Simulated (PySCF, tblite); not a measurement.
**C₂H₆Br₂SSi₂: geometry, infrared bands and NMR shifts**

What infrared bands and NMR shifts should C₂H₆Br₂SSi₂ (`Br[Si]1(Br)CC[SiH2]S1`) show?

The runs use tblite 0.8.0 and PySCF 2.14.0, with density-fitted response routines of our own; the level of theory stands in each step. All values are computed, except where a source is named. Atoms are numbered from 0 throughout.

## Step 1: The molecule as given

13 atoms, charge 0, multiplicity 1; geometry from: force field or distance geometry start.

Bonds of the start (Å): Br0–Si1 2.26, Si1–Br2 2.23, Si1–C3 1.86, C3–C4 1.52, C4–Si5 1.86, Si5–S6 2.17, S6–Si1 2.16, C3–H7 1.13, C3–H8 1.09, C4–H9 1.10, C4–H10 1.10, Si5–H11 1.46, Si5–H12 1.49.

## Step 2: Relaxing the molecule with GFN2-xTB

What the job is given:

```
{"job": {"kind": "relax", "xc": "GFN2-xTB", "basis": "xTB"}, "charge": 0, "multiplicity": 1}
Br     2.295100     0.337800     2.077400
Si     1.602100     0.541200    -0.062900
Br     3.276300     0.880500    -1.493100
C      0.481700    -0.873400    -0.509500
C     -0.753500    -0.776600     0.364200
Si    -1.592700     0.842600    -0.001900
S      0.141900     2.128200    -0.189700
H      0.985800    -1.835000    -0.203300
H      0.259800    -0.935400    -1.575400
H     -1.458400    -1.593000     0.154300
H     -0.482700    -0.804700     1.430800
H     -2.396800     0.830700    -1.214700
H     -2.363000     1.257700     1.206000
```

Run with:

```sh
$ OMP_NUM_THREADS=1 python probes_run.py task.json out
```

The driver reads the jobs from task.json and runs them one after another.

Standard output:

```text
step      E/eV     max force
  0    -607.80972    2.407
  1    -607.91230    0.643
  2    -607.94556    0.741
  3    -607.97594    0.533
  4    -608.00154    0.505
  5    -608.01343    0.311
  6    -608.02087    0.210
  7    -608.02769    0.230
  8    -608.03386    0.249
  9    -608.03907    0.172
 10    -608.04268    0.164
 11    -608.04504    0.162
 12    -608.04727    0.146
 13    -608.04944    0.124
 14    -608.05120    0.114
 15    -608.05242    0.100
 16    -608.05324    0.083
 17    -608.05394    0.074
 18    -608.05468    0.067
 19    -608.05555    0.092
 20    -608.05667    0.109
 21    -608.05818    0.099
 22    -608.05996    0.117
 23    -608.06152    0.095
 24    -608.06251    0.074
 25    -608.06310    0.059
 26    -608.06366    0.072
 27    -608.06439    0.082
 28    -608.06529    0.089
 29    -608.06624    0.104
 30    -608.06711    0.089
 31    -608.06781    0.061
 32    -608.06832    0.051
 33    -608.06874    0.057
 34    -608.06921    0.060
 35    -608.06976    0.065
 36    -608.07036    0.062
 37    -608.07085    0.047
 38    -608.07118    0.038
 39    -608.07141    0.044
 40    -608.07159    0.041
 41    -608.07173    0.028
 42    -608.07183    0.027
 43    -608.07193    0.024
 44    -608.07203    0.026
 45    -608.07213    0.024
 46    -608.07221    0.017
 47    -608.07226    0.016
 48    -608.07230    0.014
 49    -608.07236    0.020
 50    -608.07244    0.026
 51    -608.07253    0.025
 52    -608.07262    0.022
 53    -608.07267    0.017
 54    -608.07272    0.017
 55    -608.07277    0.020
 56    -608.07284    0.021
 57    -608.07292    0.022
 58    -608.07301    0.027
 59    -608.07311    0.029
 60    -608.07326    0.041
 61    -608.07351    0.057
 62    -608.07388    0.062
 63    -608.07425    0.051
 64    -608.07448    0.033
 65    -608.07462    0.030
 66    -608.07477    0.032
 67    -608.07496    0.039
 68    -608.07512    0.036
 69    -608.07522    0.024
 70    -608.07527    0.020
 71    -608.07533    0.021
 72    -608.07540    0.032
 73    -608.07547    0.033
 74    -608.07552    0.025
 75    -608.07555    0.012
 76    -608.07556    0.009
```

Step by step: (not every step is listed)

| step | energy from step 0 (eV) | largest force (eV/Å) |
| --- | --- | --- |
| 0 | 0.0000 | 2.4070 |
| 1 | -0.1026 | 0.6433 |
| 2 | -0.1358 | 0.7413 |
| 3 | -0.1662 | 0.5333 |
| 4 | -0.1918 | 0.5052 |
| 5 | -0.2037 | 0.3112 |
| 6 | -0.2111 | 0.2097 |
| 7 | -0.2180 | 0.2302 |
| 8 | -0.2241 | 0.2486 |
| 14 | -0.2415 | 0.1144 |
| 20 | -0.2470 | 0.1086 |
| 26 | -0.2539 | 0.0717 |
| 32 | -0.2586 | 0.0506 |
| 38 | -0.2615 | 0.0383 |
| 44 | -0.2623 | 0.0257 |
| 50 | -0.2627 | 0.0263 |
| 56 | -0.2631 | 0.0215 |
| 62 | -0.2642 | 0.0625 |
| 68 | -0.2654 | 0.0356 |
| 71 | -0.2656 | 0.0214 |
| 72 | -0.2657 | 0.0315 |
| 73 | -0.2658 | 0.0330 |
| 74 | -0.2658 | 0.0253 |
| 75 | -0.2658 | 0.0116 |
| 76 | -0.2658 | 0.0086 |

Distances of close pairs at the start and the end, largest changes first:

| bond | before (Å) | after (Å) | change (Å) |
| --- | --- | --- | --- |
| C4–Si5 | 1.860 | 1.906 | +0.046 |
| Si5–H12 | 1.492 | 1.451 | -0.041 |
| Si1–C3 | 1.859 | 1.898 | +0.039 |
| Br0–Si1 | 2.259 | 2.222 | -0.037 |
| C3–H7 | 1.128 | 1.091 | -0.037 |
| Si1–S6 | 2.160 | 2.142 | -0.018 |
| C3–C4 | 1.516 | 1.528 | +0.012 |
| C4–H9 | 1.099 | 1.091 | -0.008 |

The next job starts from the end point, and lists it.

## Step 3: Infrared spectrum with GFN2-xTB

What the job is given:

```
{"job": {"kind": "ir", "xc": "GFN2-xTB", "basis": "xTB"}, "charge": 0, "multiplicity": 1}
Br     2.682867     0.401845     1.865771
Si     1.540220     0.601892    -0.029178
Br     3.019770     0.950557    -1.646698
C      0.521799    -0.964902    -0.360618
C     -0.834694    -0.834076     0.330947
Si    -1.611555     0.878750     0.020218
S      0.106870     2.189025     0.090841
H      1.046271    -1.859664    -0.020930
H      0.377759    -1.074097    -1.437897
H     -1.504769    -1.626716    -0.003863
H     -0.702938    -0.976563     1.407531
H     -2.157892     0.999504    -1.324781
H     -2.488097     1.314933     1.090929
```

Standard output:

```text
mode    cm-1     km/mol
  1      28.6      0.60
  2      82.8      1.98
  3      86.4      8.37
  4     115.7     14.64
  5     136.3     19.07
  6     189.3      3.46
  7     198.9      7.14
  8     319.9      4.28
  9     382.0     11.32
 10     458.3      6.14
 11     466.3     85.69
 12     487.7    127.93
 13     531.1     96.69
 14     546.8     42.88
 15     652.6     63.56
 16     689.9     89.28
 17     728.8    269.21
 18     749.3    242.14
 19     781.9    117.20
 20     837.5     30.85
 21    1052.7      5.37
 22    1064.8     43.01
 23    1131.7      0.25
 24    1276.0      1.68
 25    1282.5     11.07
 26    1469.8      4.28
 27    1483.4      7.27
 28    2327.9    236.29
 29    2380.4    250.59
 30    2946.5     19.00
 31    2959.9     38.43
 32    2974.1     30.45
 33    2986.9      8.91
```

Which atoms move in the most intense modes:

| cm⁻¹ | km/mol | atoms |
| --- | --- | --- |
| 488 | 127.9 | Si5 25 %, H12 22 %, Si1 15 %, S6 12 % |
| 531 | 96.7 | Si1 40 %, H12 33 %, S6 16 % |
| 690 | 89.3 | C4 21 %, Si5 16 %, H10 13 %, H8 11 % |
| 729 | 269.2 | Si1 24 %, C3 24 %, C4 12 %, Si5 12 % |
| 749 | 242.1 | H11 47 %, H12 42 % |
| 782 | 117.2 | C3 21 %, H7 19 %, C4 18 %, H9 17 % |
| 2328 | 236.3 | H11 97 % |
| 2380 | 250.6 | H12 97 % |

## Step 4: Nuclear shieldings: PBE0/pcSseg-1

Same as in step 3 but for these lines:

```diff
@@ -1,2 +1,2 @@
-{"job": {"kind": "ir", "xc": "GFN2-xTB", "basis": "xTB"}, "charge": 0, "multiplicity": 1}
+{"job": {"kind": "nmr", "xc": "PBE0", "basis": "pcSseg-1"}, "charge": 0, "multiplicity": 1}
 Br     2.682867     0.401845     1.865771
```

Method: GIAO PBE0/pcSseg-1 NMR shielding, non-relativistic, gas phase.

Standard output:

```text
coarse grid: 59000 points
cycle   1  E = -6203.7498518250  dE = -1.655e+00  |g| = 1.042e+00  |ddm| = 3.756e+00
cycle   2  E = -6203.7394590864  dE =  1.039e-02  |g| = 6.688e-01  |ddm| = 1.103e+00
cycle   3  E = -6203.8058187872  dE = -6.636e-02  |g| = 2.212e-01  |ddm| = 8.533e-01
cycle   4  E = -6203.8187354685  dE = -1.292e-02  |g| = 4.791e-02  |ddm| = 2.856e-01
cycle   5  E = -6203.8191356190  dE = -4.002e-04  |g| = 1.209e-02  |ddm| = 6.171e-02
cycle   6  E = -6203.8191759297  dE = -4.031e-05  |g| = 2.291e-03  |ddm| = 1.764e-02
cycle   7  E = -6203.8191771798  dE = -1.250e-06  |g| = 8.481e-04  |ddm| = 3.255e-03
final grid: 116400 points
cycle   8  E = -6203.8191618783  dE =  7.491e-08  |g| = 1.108e-03  |ddm| = 3.052e-03
cycle   9  E = -6203.8191615271  dE =  3.512e-07  |g| = 1.564e-03  |ddm| = 3.326e-03
cycle  10  E = -6203.8191622215  dE = -6.944e-07  |g| = 1.163e-04  |ddm| = 1.968e-03
cycle  11  E = -6203.8191622244  dE = -2.876e-09  |g| = 1.212e-05  |ddm| = 1.361e-04
cycle  12  E = -6203.8191622244  dE = -1.637e-11  |g| = 5.392e-06  |ddm| = 2.116e-05
converged SCF energy = -6203.8191622244

GIAO shielding tensors (ppm)
atom      isotropic    diamagn.    paramagn.     s11        s22        s33       span
  0 Br    2299.354    3124.255    -824.902   1962.978   2196.727   2738.355    775.377
  1 Si     269.467     874.742    -605.275    242.507    266.196    299.697     57.191
  2 Br    2327.237    3123.689    -796.452   1945.367   2279.676   2756.670    811.303
  3 C      157.859     253.855     -95.996    145.613    152.123    175.840     30.227
  4 C      177.326     253.167     -75.841    164.049    178.385    189.545     25.496
  5 Si     359.422     879.493    -520.070    296.783    376.512    404.971    108.188
  6 S      696.891    1058.698    -361.807    527.208    702.158    861.308    334.100
  7 H       29.809      30.277      -0.468     25.431     28.586     35.410      9.979
  8 H       30.476      31.385      -0.909     24.879     30.148     36.401     11.523
  9 H       30.414      30.240       0.174     24.615     27.217     39.410     14.794
 10 H       30.576      31.298      -0.722     25.521     28.760     37.446     11.926
 11 H       26.697      28.631      -1.934     22.292     23.989     33.811     11.519
 12 H       26.595      28.332      -1.737     22.355     23.818     33.613     11.258
```

Run time: 90 s. Hardware: 1 thread of Arm Neoverse N1, shared host; peak memory 0.97 GiB.

The references, computed at this level on geometries of the same kind, shield at (ppm): 1H TMS 31.72, 13C TMS 186.9, 29Si TMS 349.2, 33S CS2 504, 79Br HBr 2622. Their shielding less the atom's gives the shift. The references are single molecules in the gas phase. Atoms listed in one row are averaged.

| atoms | environment | σ (ppm) | δ (ppm) | δ scaled to CDCl3 |
| --- | --- | --- | --- | --- |
| C3 | sp3 CH2 bonded to Si | 157.9 | 29.1 | 26.5 |
| C4 | sp3 CH2 bonded to Si | 177.3 | 9.6 | 7.5 |
| H11, H12 | hydrogen on a silicon bonded to C, S, in a 5-membered ring | 26.65 | 5.07 | – |
| H7, H8 | hydrogen on an sp3 CH2 bonded to Si | 30.14 | 1.57 | 1.59 |
| H9, H10 | hydrogen on an sp3 CH2 bonded to Si | 30.49 | 1.22 | 1.26 |
| Br0, Br2 | bromine bonded to Si | 2313 | 309 | – |
| Si1 | silicon bonded to C, 2 Br, S, in a 5-membered ring | 269.5 | 79.7 | – |
| Si5 | silicon bonded to C, S, 2 H, in a 5-membered ring | 359.4 | -10.3 | – |
| S6 | sulfur bonded to 2 Si, in a 5-membered ring | 697 | -193 | – |

The scaled column applies a straight-line fit of computed shieldings to shifts measured in CDCl3, with any fitted terms for Cl, Br or S neighbours (root-mean-square error 0.16 ppm for H, 1.9 ppm for C).

The run also stored atomic charges by several schemes (e):

| atoms | Mulliken | IAO | Hirshfeld | ESP fit |
| --- | --- | --- | --- | --- |
| Br0, Br2 | -0.32 | -0.23 | -0.10 | -0.04 |
| Si1 | 1.02 | 0.82 | 0.31 | 0.06 |
| C3 | -0.52 | -0.54 | -0.16 | -0.44 |
| C4 | -0.55 | -0.53 | -0.15 | -0.18 |
| Si5 | 0.62 | 0.71 | 0.34 | 0.40 |
| S6 | -0.48 | -0.42 | -0.17 | -0.22 |

Mayer bond orders: Br0–Si1 0.96, Si1–Br2 0.96, Si1–C3 0.91, C3–C4 1.03, C4–Si5 0.92, Si5–S6 0.92, S6–Si1 1.05.

Ring of atoms Si1, C3, C4, Si5, S6: NICS(0) -5.9, NICS(1) -4.1, NICS(1)zz -1.2 ppm (means of both faces).

## Step 5: Outcome

| quantity | value |
| --- | --- |
| strongest single infrared mode (GFN2-xTB) | 729 cm⁻¹, 269 km/mol |
| zero-point energy (GFN2-xTB) | 48.3 kcal/mol |
| 13C shifts against TMS (PBE0/pcSseg-1) | 29.1, 9.6 ppm |
| 1H shifts against TMS (PBE0/pcSseg-1, means over atoms taken as alike) | 5.07, 1.57, 1.22 ppm |
| 79Br shifts against HBr (PBE0/pcSseg-1, means over atoms taken as alike) | 309 ppm |
| 29Si shifts against TMS (PBE0/pcSseg-1) | 79.7, -10.3 ppm |
| 33S shifts against CS2 (PBE0/pcSseg-1) | -193 ppm |

**Reading.** Over 76 steps the energy fell by 0.266 eV; of the close pairs, C4–Si5 changed most, 1.860 to 1.906 Å. No mode is imaginary among the 33: a minimum at this level. The strongest single mode, at 729 cm⁻¹, is carried by Si1, C3, C4, Si5. Unscaled tight-binding wavenumbers are off by several per cent, some by more. Its intensities can rank the bands wrongly. At PBE0/pcSseg-1: Shielding is most anisotropic at Br0, Br2 (span 793 ppm, paramagnetic term -811 ppm). Spin-orbit coupling is left out, which matters for shieldings and couplings at and beside the heavy atoms.
